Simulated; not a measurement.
**BaNaH: from a guess to a relaxed structure**

Aim: relax a trial structure of BaNaH and see where it ends.

Computed with an electronic-structure code (DFT PBE, scalar-relativistic, plane waves, PAW, unless a step's input says otherwise).

## (1) Starting point

It takes space group P4/mmm (No. 123, tetragonal). Conventional cell: a = 3.949 Å, b = 3.949 Å, c = 4.203 Å, α = 90.00°, β = 90.00°, γ = 90.00°. Around Na (site symmetry 4/mmm) lie 4 H at 2.79 Å. Ba (site symmetry 4/mmm) is surrounded by 2 H at 2.10 Å. H (site symmetry 4/mmm) is surrounded by 2 Ba at 2.10 Å and 4 Na at 2.79 Å.

Structure file:

```cif
data_structure
_symmetry_space_group_name_H-M 'P4/mmm'
_symmetry_Int_Tables_number 123
_cell_length_a 3.9488
_cell_length_b 3.9488
_cell_length_c 4.2029
_cell_angle_alpha 90.000
_cell_angle_beta 90.000
_cell_angle_gamma 90.000
_cell_volume 65.54
loop_
_atom_site_label
_atom_site_type_symbol
_atom_site_symmetry_multiplicity
_atom_site_Wyckoff_symbol
_atom_site_fract_x
_atom_site_fract_y
_atom_site_fract_z
_atom_site_occupancy
Na1 Na 1 c 0.50000 0.50000 0.00000 1
Ba1 Ba 1 b 0.00000 0.00000 0.50000 1
H1 H 1 a 0.00000 0.00000 0.00000 1
```

The cell is invented: random cell by space group and Wyckoff sites (P4/mmm, No. 123). The dimensions are guesses.

## (2) A first look at the guess

input.yaml reads:

```yaml
crystal:
  lattice:
    - [3.94880715, 0.0, 0.0]
    - [0.0, 3.94880715, 0.0]
    - [0.0, 0.0, 4.20286796]
  atoms:
    - { symbol: Na, position: [0.5, 0.5, 0.0] }
    - { symbol: Ba, position: [0.0, 0.0, 0.5] }
    - { symbol: H, position: [0.0, 0.0, 0.0] }
basis:
  ecutwfc: 420
kpoints:
  mp_grid: { grid: [4, 4, 4] }
hamiltonian:
  xc: pbe
scf:
  occupations: { method: gaussian, width: 0.1 }
  lower_state_search: "off"
output:
  forces: true
  stress: true
  eigenvalues: true
```

On the command line:

```
$ dft run input.yaml --threads 1 --pin off --max-ram 2560MiB --backend cpu --events-out ev --progress --plain --runs-dir out
```

Log, cut to the lines that bear on the results:

```text
Warning: RAYON_NUM_THREADS=1 ignored (pool sized by the plan → 1); use --threads N
[...]
Pseudopotentials: kind: paw
Pseudopotential: Na, paw, valence charge 9, recommended cutoff 420 eV (normal), Na.paw
Pseudopotential: Ba, paw, valence charge 10, recommended cutoff 420 eV (normal), Ba.paw
Pseudopotential: H, paw, valence charge 1, recommended cutoff 420 eV (normal), H.paw
Functional definition: PBE
[...]
Crystal: 3 atoms, lattice volume = 65.536 Å³
Basis set: ecut = 420 eV, 1295 PW (Γ), exchange–correlation on 54×54×60 points (8 copies of the dense FFT grid, shifted against one another)
Bands: 14, of which v1, the nominal top of the filled ones, is band 10 counted from 1 (9 counted from 0)
Symmetry: 16 space group operations
Space group: P4/mmm (ITA 123), of the structure as read, at distance tolerance 4.0e-5 Å
k-points: 18 of 64
[...]
SCF iter   1: F=—  HF=-7450.590970 eV  |F-HF|=—  |Δ(HF+E_count)|=         —  Δρ=5.29e-3  dr2=2.23e-2  ethr=1.77e-3  ⟨swp⟩=6.9  Hψ=1679  notcnv=0
[...]
SCF iter   6: F=-7450.586427 eV  HF=-7450.586427 eV  |F-HF|=4.15e-8  |Δ(HF+E_count)|=   4.47e-7  Δρ=1.05e-5  dr2=7.78e-8  ethr=5.00e-10  ⟨swp⟩=5.1  Hψ=1447  notcnv=0
[...]
SCF converged after 6 iterations
Free energy (F): -7450.586427 eV
[...]
E sigma→0 (E₀):  -7450.583557 eV
Entropy (-TS):   -0.005740 eV (-1.913 meV/atom)
Fermi energy:    7.749000 eV
[...]
--- Forces (eV/Å), atoms counted from 1 ---
  atom   1  Na     0.00000000     0.00000000     0.00000000
  atom   2  Ba    -0.00000000     0.00000000     0.00000000
  atom   3  H     -0.00000000     0.00000000     0.00000000
[...]
--- Stress (GPa, compression-positive) ---
        7.011071       0.000000       0.000000
        0.000000       7.011071       0.000000
        0.000000       0.000000      29.644808
  P = ⅓ Tr σ = 14.5556 GPa (145.556 kbar)
--- Band table (eV; the first three rows and the last of 18) ---
  k-point 0: bands = ["-45.0662", "-20.1798", "-17.0023", "-16.9988", "-16.9988", "-5.2592", "-5.2155", "-5.2155", "2.4868", "5.6148", "7.8835", "12.6116", "12.6116", "12.8707"]
[...]
```

Wall time 2.7 s (1 thread of Arm Neoverse N1, shared host); peak memory 0.29 GiB.

The probe gives pressure 14.6 GPa, largest force 0.00 eV/Å, gap on this mesh none (metal). A cheap, loose relaxation comes first.

## (3) Coarse relaxation

Changes to input.yaml since step 2:

```diff
@@ -22 +22,6 @@
   eigenvalues: true
+relax:
+  adjacent_minimum: "off"
+  f_tol: 0.04
+  max_steps: 70
+  cell: { stress_tol: 0.4 }
```

On the command line:

```
$ dft run input.yaml --threads 1 --pin off --max-ram 2560MiB --backend cpu --events-out ev --progress --plain --runs-dir out
```

Log:

```text
Warning: RAYON_NUM_THREADS=1 ignored (pool sized by the plan → 1); use --threads N
Engine: dft, aarch64-unknown-linux-gnu
Pseudopotentials: kind: paw
Pseudopotential: Na, paw, valence charge 9, recommended cutoff 420 eV (normal), Na.paw
Pseudopotential: Ba, paw, valence charge 10, recommended cutoff 420 eV (normal), Ba.paw
Pseudopotential: H, paw, valence charge 1, recommended cutoff 420 eV (normal), H.paw
Functional definition: PBE
  parameter kappa = 0.804
  parameter beta = 0.06672455060314922
  exchange = pbe_x(kappa = kappa, mu = beta*pi^2/3)
  correlation = pbe_c(beta = beta)
Crystal: 3 atoms, lattice volume = 65.536 Å³
Basis set: ecut = 420 eV, 1295 PW (Γ), exchange–correlation on 54×54×60 points (8 copies of the dense FFT grid, shifted against one another)
Bands: 14, of which v1, the nominal top of the filled ones, is band 10 counted from 1 (9 counted from 0)
Symmetry: 16 space group operations
Space group: P4/mmm (ITA 123), of the structure as read, at distance tolerance 4.0e-5 Å
k-points: 18 of 64
Non-local potential: Na, projectors of the file, l = 0: 3, l = 1: 2, l = 2: 1
Non-local potential: Ba, projectors of the file, l = 0: 3, l = 1: 2, l = 2: 2, l = 3: 2
Non-local potential: H, projectors of the file, l = 0: 2, l = 1: 1
PAW form: soft (Blöchl's): semilocal exchange-correlation on the pseudo side does not see the compensation charge
PAW one-centre angular grid: Na, 110 points (default); XC on 64 Gauss nodes
PAW one-centre angular grid: Ba, 194 points (default); XC on 64 Gauss nodes
PAW one-centre angular grid: H, 110 points (default); XC on 64 Gauss nodes
Initial density: superposition of atomic densities (neutral atoms: chi_scale 0, normalization atom), corrected by the library's trained network
Initial wavefunctions: pseudopotential atomic-orbital guess
Functional: x = pbe(κ = 0.804, μ = 0.2195149727645171), c = pbe(β = 0.06672455060314922)
SCF iter   1: F=—  HF=-7450.590970 eV  |F-HF|=—  |Δ(HF+E_count)|=         —  Δρ=5.29e-3  dr2=2.23e-2  ethr=1.77e-3  ⟨swp⟩=6.9  Hψ=1679  notcnv=0
preconditioner: auto → Kerker (q_TF=auto, 2.239 Å⁻¹)  [metal: Δε(μ)=0.108 eV  Ē_g=11.032 eV  σ=0.100 eV  W_gap=0.47  n_scr=14 (ndim 8)  ℏωp=14.5 eV  f_vac=0.000  D(μ)=1.10/eV (n_scr^D=6)]
SCF iter   2: F=—  HF=-7450.587119 eV  |F-HF|=—  |Δ(HF+E_count)|=   3.85e-3  Δρ=3.13e-3  dr2=7.96e-3  ethr=1.11e-4  ⟨swp⟩=1.2  Hψ=399  notcnv=0
preconditioner: auto → none  [insulator: Δε(μ)=0.132 eV  Ē_g=11.018 eV  σ=0.100 eV  W_gap=0.54  n_scr=14 (ndim 8)  ℏωp=14.5 eV  f_vac=0.000  D(μ)=1.12/eV (n_scr^D=6)  ε∞_Penn≈2.7]
SCF iter   3: F=—  HF=-7450.586507 eV  |F-HF|=—  |Δ(HF+E_count)|=   6.12e-4  Δρ=6.18e-4  dr2=4.45e-4  ethr=3.98e-5  ⟨swp⟩=2.6  Hψ=392  notcnv=0
SCF iter   4: F=—  HF=-7450.586442 eV  |F-HF|=—  |Δ(HF+E_count)|=   6.51e-5  Δρ=2.15e-4  dr2=2.53e-5  ethr=2.23e-6  ⟨swp⟩=2.3  Hψ=406  notcnv=0
SCF iter   5: F=—  HF=-7450.586427 eV  |F-HF|=—  |Δ(HF+E_count)|=   1.49e-5  Δρ=3.66e-5  dr2=1.30e-6  ethr=1.27e-7  ⟨swp⟩=2.5  Hψ=390  notcnv=0
SCF iter   6: F=-7450.586427 eV  HF=-7450.586427 eV  |F-HF|=4.15e-8  |Δ(HF+E_count)|=   4.46e-7  Δρ=1.05e-5  dr2=7.78e-8  ethr=5.00e-10  ⟨swp⟩=5.1  Hψ=1447  notcnv=0
SCF 1 converged in 6 iterations: F = -7450.586427 eV  dr2 = 7.78e-8
relax step   1: F+E_penalty+E_count = -7450.58642663 eV  Δ(F+E_penalty+E_count) = +0.000e0 eV  max|allowed force component| = 2.195e-28 eV/Å  Δτ_max = 0.0000 Å  P = +14.556 GPa  Ω = 65.536 Å³  (6 SCF iters, dr2 threshold 1.00e-7 eV, accepted)
Crystal: 3 atoms, lattice volume = 70.288 Å³
Basis set: ecut = 420 eV, 1375 PW (Γ), exchange–correlation on 54×54×60 points (8 copies of the dense FFT grid, shifted against one another)
Initial density: handed on by an earlier stage of this run
Initial wavefunctions: those handed on with the density
iter 1 solved again at ethr=2.27e-4 eV; its pass at ethr=3.10e-3 eV (dr2=4.55e-2 eV) is discarded
SCF iter   1: F=—  HF=-7451.152350 eV  |F-HF|=—  |Δ(HF+E_count)|=         —  Δρ=6.85e-3  dr2=4.64e-2  ethr=2.27e-4  ⟨swp⟩=1.6  Hψ=2033  notcnv=0
preconditioner: auto → none  [insulator: Δε(μ)=0.129 eV  Ē_g=10.908 eV  σ=0.100 eV  W_gap=0.58  n_scr=14 (ndim 8)  ℏωp=14.0 eV  f_vac=0.000  D(μ)=1.18/eV (n_scr^D=6)  ε∞_Penn≈2.6]
SCF iter   2: F=—  HF=-7451.137231 eV  |F-HF|=—  |Δ(HF+E_count)|=   1.51e-2  Δρ=1.18e-3  dr2=2.02e-3  ethr=2.27e-4  ⟨swp⟩=2.1  Hψ=337  notcnv=0
SCF iter   3: F=—  HF=-7451.136617 eV  |F-HF|=—  |Δ(HF+E_count)|=   6.14e-4  Δρ=5.00e-4  dr2=1.45e-4  ethr=1.01e-5  ⟨swp⟩=2.1  Hψ=434  notcnv=0
SCF iter   4: F=—  HF=-7451.136584 eV  |F-HF|=—  |Δ(HF+E_count)|=   3.29e-5  Δρ=1.06e-4  dr2=4.96e-6  ethr=7.26e-7  ⟨swp⟩=2.6  Hψ=436  notcnv=0
SCF iter   5: F=—  HF=-7451.136585 eV  |F-HF|=—  |Δ(HF+E_count)|=   1.73e-6  Δρ=3.45e-5  dr2=3.90e-7  ethr=1.50e-9  ⟨swp⟩=8.7  Hψ=1725  notcnv=0
SCF iter   6: F=-7451.136586 eV  HF=-7451.136586 eV  |F-HF|=4.71e-9  |Δ(HF+E_count)|=   3.86e-7  Δρ=3.91e-6  dr2=1.42e-8  ethr=1.50e-9  ⟨swp⟩=5.9  Hψ=1322  notcnv=0
SCF 2 converged in 6 iterations: F = -7451.136586 eV  dr2 = 1.42e-8
relax step   2: F+E_penalty+E_count = -7451.13658582 eV  Δ(F+E_penalty+E_count) = -5.502e-1 eV  max|allowed force component| = 6.574e-32 eV/Å  Δτ_max = 0.0000 Å  P = +10.128 GPa  Ω = 70.288 Å³  energy of the carried Pulay correction = -9.599e-4 eV  (6 SCF iters, dr2 threshold 3.00e-7 eV, accepted)
Crystal: 3 atoms, lattice volume = 76.195 Å³
Basis set: ecut = 420 eV, 1503 PW (Γ), exchange–correlation on 54×54×60 points (8 copies of the dense FFT grid, shifted against one another)
iter 1 solved again at ethr=2.43e-4 eV; its pass at ethr=3.10e-3 eV (dr2=4.87e-2 eV) is discarded
SCF iter   1: F=—  HF=-7451.545418 eV  |F-HF|=—  |Δ(HF+E_count)|=         —  Δρ=6.52e-3  dr2=4.90e-2  ethr=2.43e-4  ⟨swp⟩=1.7  Hψ=2247  notcnv=0
preconditioner: auto → none  [insulator: Δε(μ)=0.118 eV  Ē_g=3.912 eV  σ=0.100 eV  W_gap=0.53  n_scr=14 (ndim 8)  ℏωp=8.5 eV  f_vac=0.000  D(μ)=1.27/eV (n_scr^D=6)  ε∞_Penn≈5.7]
SCF iter   2: F=—  HF=-7451.528232 eV  |F-HF|=—  |Δ(HF+E_count)|=   1.72e-2  Δρ=9.38e-4  dr2=1.50e-3  ethr=2.43e-4  ⟨swp⟩=2.2  Hψ=349  notcnv=0
SCF iter   3: F=—  HF=-7451.528040 eV  |F-HF|=—  |Δ(HF+E_count)|=   1.92e-4  Δρ=4.88e-4  dr2=1.12e-4  ethr=7.48e-6  ⟨swp⟩=2.2  Hψ=475  notcnv=0
SCF iter   4: F=—  HF=-7451.528012 eV  |F-HF|=—  |Δ(HF+E_count)|=   2.80e-5  Δρ=1.34e-4  dr2=9.14e-6  ethr=5.61e-7  ⟨swp⟩=2.3  Hψ=454  notcnv=0
SCF iter   5: F=—  HF=-7451.528013 eV  |F-HF|=—  |Δ(HF+E_count)|=   4.58e-7  Δρ=4.58e-5  dr2=7.62e-7  ethr=4.57e-8  ⟨swp⟩=2.5  Hψ=439  notcnv=0
SCF iter   6: F=-7451.528013 eV  HF=-7451.528013 eV  |F-HF|=6.50e-9  |Δ(HF+E_count)|=   7.45e-7  Δρ=5.97e-6  dr2=2.80e-8  ethr=1.50e-9  ⟨swp⟩=8.3  Hψ=1717  notcnv=0
SCF 3 converged in 6 iterations: F = -7451.528013 eV  dr2 = 2.80e-8
relax step   3: F+E_penalty+E_count = -7451.52801333 eV  Δ(F+E_penalty+E_count) = -3.914e-1 eV  max|allowed force component| = 4.207e-30 eV/Å  Δτ_max = 0.0000 Å  P = +6.374 GPa  Ω = 76.195 Å³  energy of the carried Pulay correction = -2.066e-3 eV  (6 SCF iters, dr2 threshold 3.00e-7 eV, accepted)
[... 13 lines left out ...]
relax step   4: F+E_penalty+E_count = -7451.77761161 eV  Δ(F+E_penalty+E_count) = -2.496e-1 eV  max|allowed force component| = 1.227e-29 eV/Å  Δτ_max = 0.0000 Å  P = +3.462 GPa  Ω = 83.205 Å³  energy of the carried Pulay correction = -3.267e-3 eV  (7 SCF iters, dr2 threshold 3.00e-7 eV, accepted)
[... 11 lines left out ...]
relax step   5: F+E_penalty+E_count = -7451.91180305 eV  Δ(F+E_penalty+E_count) = -1.342e-1 eV  max|allowed force component| = 4.207e-30 eV/Å  Δτ_max = 0.0000 Å  P = +0.708 GPa  Ω = 94.695 Å³  energy of the carried Pulay correction = -5.024e-3 eV  (6 SCF iters, dr2 threshold 3.00e-7 eV, accepted)
[... 10 lines left out ...]
relax step   6: F+E_penalty+E_count = -7451.91897348 eV  Δ(F+E_penalty+E_count) = -7.170e-3 eV  max|allowed force component| = 4.207e-30 eV/Å  Δτ_max = 0.0000 Å  P = -0.088 GPa  Ω = 98.248 Å³  energy of the carried Pulay correction = -5.516e-3 eV  (5 SCF iters, dr2 threshold 3.00e-7 eV, accepted)
[... 11 lines left out ...]
relax step   7: F+E_penalty+E_count = -7451.95824783 eV  Δ(F+E_penalty+E_count) = -3.927e-2 eV  max|allowed force component| = 1.261e-29 eV/Å  Δτ_max = 0.0000 Å  P = +0.444 GPa  Ω = 98.248 Å³  stress off target by 7.55e-1 GPa  SCF on the basis re-selected at this cell (its energy is not comparable with the rows above)  (6 SCF iters)
[... 11 lines left out ...]
relax step   8: F+E_penalty+E_count = -7451.96185280 eV  Δ(F+E_penalty+E_count) = -3.605e-3 eV  max|allowed force component| = 4.195e-30 eV/Å  Δτ_max = 0.0000 Å  P = +0.115 GPa  Ω = 100.370 Å³  energy of the carried Pulay correction = -2.649e-4 eV  (5 SCF iters, dr2 threshold 3.00e-7 eV, accepted)
iter 1 solved again at ethr=1.10e-7 eV; its pass at ethr=3.10e-3 eV (dr2=2.19e-5 eV) is discarded
SCF iter   1: F=—  HF=-7451.961381 eV  |F-HF|=—  |Δ(HF+E_count)|=         —  Δρ=1.85e-4  dr2=8.20e-7  ethr=1.10e-7  ⟨swp⟩=3.1  Hψ=2550  notcnv=0
preconditioner: auto → Resta (q_TF=auto, 2.085 Å⁻¹)  ε∞=5.3  [insulator: Δε(μ)=0.307 eV  Ē_g=3.588 eV  σ=0.100 eV  W_gap=0.97  n_scr=18 (ndim 8)  ℏωp=7.4 eV  f_vac=0.000  D(μ)=0.10/eV (n_scr^D=0)  ε∞_Penn≈5.3]
SCF iter   2: F=—  HF=-7451.961936 eV  |F-HF|=—  |Δ(HF+E_count)|=   5.55e-4  Δρ=9.32e-5  dr2=2.08e-7  ethr=4.10e-9  ⟨swp⟩=2.0  Hψ=403  notcnv=0
SCF iter   3: F=—  HF=-7451.962110 eV  |F-HF|=—  |Δ(HF+E_count)|=   1.73e-4  Δρ=4.60e-6  dr2=7.18e-9  ethr=1.04e-9  ⟨swp⟩=2.0  Hψ=432  notcnv=0
SCF iter   4: F=-7451.962110 eV  HF=-7451.962110 eV  |F-HF|=5.98e-10  |Δ(HF+E_count)|=   3.61e-7  Δρ=7.94e-7  dr2=1.45e-9  ethr=9.60e-12  ⟨swp⟩=5.9  Hψ=1154  notcnv=0
SCF 9 converged in 4 iterations: F = -7451.962110 eV  dr2 = 1.45e-9
relax step   9: F+E_penalty+E_count = -7451.96210992 eV  Δ(F+E_penalty+E_count) = -2.571e-4 eV  max|allowed force component| = 4.211e-30 eV/Å  Δτ_max = 0.0000 Å  P = +0.113 GPa  Ω = 100.370 Å³  stress off target by 1.65e-1 GPa  SCF on the basis re-selected at this cell (its energy is not comparable with the rows above)  (4 SCF iters)
basis re-selected at this cell: Δ(F+E_penalty+E_count) = -2.571e-4 eV, ΔP = -0.002 GPa vs the last step (what re-selecting the basis moved, of the pressure what is left beyond the Pulay correction that the steps carried, after the strain that the cell walked since its last selection, with what the two solves' SCF thresholds leave and, on support functions, any second-order correction that the steps lacked; it is no measure of the basis error at this ecutwfc). This SCF's stress stands 1.65e-1 GPa from its target on what of the cell is left free (relax.cell.stress_tol is 4.00e-1 GPa) and its largest allowed force component is 4.21e-30 eV/Å (relax.f_tol is 4.00e-2 eV/Å): within both
SCF converged after 4 iterations
Free energy (F): -7451.962110 eV
Harris-Foulkes:  -7451.962110 eV  (|F-HF|=5.98e-10)
Internal energy: -7451.961606 eV  (E = F + TS)
E sigma→0 (E₀):  -7451.961858 eV
Entropy (-TS):   -0.000503 eV (-0.168 meV/atom)
Fermi energy:    4.284467 eV
--- Per-component energies (eV) ---
  E_band       = -316.528074
  E_kinetic    = 300.673457
  E_local      = -1831.095454  (includes V_loc(G=0)·N_el)
  E_nonlocal   = 173.333733
  E_hartree    = 656.080190
  E_xc         = -214.560060
  E_vxc        = -195.339880  (∫ρ·V_xc dr)
  E_paw        = -5489.404983  (= ΣΔE_a)
  E_vpaw       = -76.259461  (= ΣTr[D̂ρ^β])
  E_aug_tail   = -0.001198  (compensation charges beyond the density's cutoff)
  E_ewald      = -1046.987291
  E_smearing   = -0.000503  (= −TS)
  E_closure    = -0.000000  (closes the sum)
  Σ components = -7451.962110   (vs F -7451.962110, Δ=0.00e0)
--- Forces (eV/Å), atoms counted from 1 ---
  atom   1  Na    -0.00000000    -0.00000000     0.00000000
  atom   2  Ba    -0.00000000     0.00000000     0.00000000
  atom   3  H     -0.00000000     0.00000000     0.00000000
  max |Σ_I F_I| component: 6.37e-30 eV/Å
--- Stress (GPa, compression-positive) ---
        0.087628       0.000000       0.000000
        0.000000       0.087628       0.000000
        0.000000       0.000000       0.164811
  P = ⅓ Tr σ = 0.1134 GPa (1.134 kbar)
--- Band table (eV; the first three rows and the last of 18) ---
  k-point 0: bands = ["-48.5687", "-24.3774", "-20.4937", "-20.4937", "-20.4822", "-9.5132", "-9.5132", "-9.4430", "0.0721", "2.8950", "4.8580", "7.5151", "7.8150", "7.8150"]
  k-point 1: bands = ["-48.5687", "-24.3757", "-20.4936", "-20.4936", "-20.4823", "-9.5201", "-9.5107", "-9.5107", "0.6481", "3.0096", "4.9776", "6.3874", "7.1399", "7.1399"]
  k-point 2: bands = ["-48.5687", "-24.3739", "-20.4936", "-20.4936", "-20.4824", "-9.5943", "-9.5081", "-9.5081", "1.4832", "2.8612", "5.1151", "6.0967", "6.7618", "6.7618"]
  k-point 17: bands = ["-48.5686", "-24.3435", "-20.4962", "-20.4962", "-20.4821", "-9.7421", "-9.7421", "-9.5238", "2.4333", "4.0358", "4.5086", "4.5086", "6.7364", "7.8531"]
--- Relaxed structure (7 steps of the walk, 7 accepted, 2 SCFs on fresh bases) ---
  F+E_penalty+E_count = -7451.96210992 eV   max|allowed force component| = 4.211e-30 eV/Å   (the final SCF, on the basis selected at the relaxed cell)
  cell:  # Å, volume = 100.3698 Å³
    - [4.42813035692027, -3.206732990303609e-33, 0.0]
    - [-2.829470285562008e-33, 4.42813035692027, 0.0]
    - [0.0, 0.0, 5.118731398066891]
  atoms:
    - { symbol: Na, position: [0.5, 0.5, 0.0] }
    - { symbol: Ba, position: [-7.319042605617576e-34, 1.6844911506638282e-35, 0.49999999999999994] }
    - { symbol: H, position: [5.636139099770585e-35, 1.517788444895966e-35, 0.0] }
```

Wall time 29 s (1 thread of Arm Neoverse N1, shared host); peak memory 0.34 GiB.

The steps of the relaxation:

```
step  E - E(step 1) (eV/cell)  largest force component (eV/Å)  pressure (GPa)  volume (Å³)
   1                   0.0000                          0.0000           14.56        65.54
   2                  -0.5502                          0.0000           10.13        70.29
   3                  -0.9416                          0.0000            6.37        76.19
   4                  -1.1912                          0.0000            3.46        83.21
   5                  -1.3254                          0.0000            0.71        94.69
   6                  -1.3325                          0.0000           -0.09        98.25
   7                  -1.3718                          0.0000            0.44        98.25
   8                  -1.3754                          0.0000            0.12       100.37
   9                  -1.3757                          0.0000            0.11       100.37
```

Step 1 is the start. Steps 7, 9 each repeat the geometry before them on a plane-wave basis chosen anew, so the energy can jump there without any move.

|  | before | after | change |
| --- | --- | --- | --- |
| a (Å) | 3.949 | 4.428 | +12.1 % |
| b (Å) | 3.949 | 4.428 | +12.1 % |
| c (Å) | 4.203 | 5.119 | +21.8 % |
| volume (Å³/atom) | 21.85 | 33.46 | +53.2 % |
| shortest distance (Å) | 2.101 | 2.559 | +21.8 % |
| space group (0.01 Å) | P4/mmm | P4/mmm | same |

The run keeps the 16 symmetry operations of the start, so it could not have lowered the symmetry.

[end of part 1 of 2]
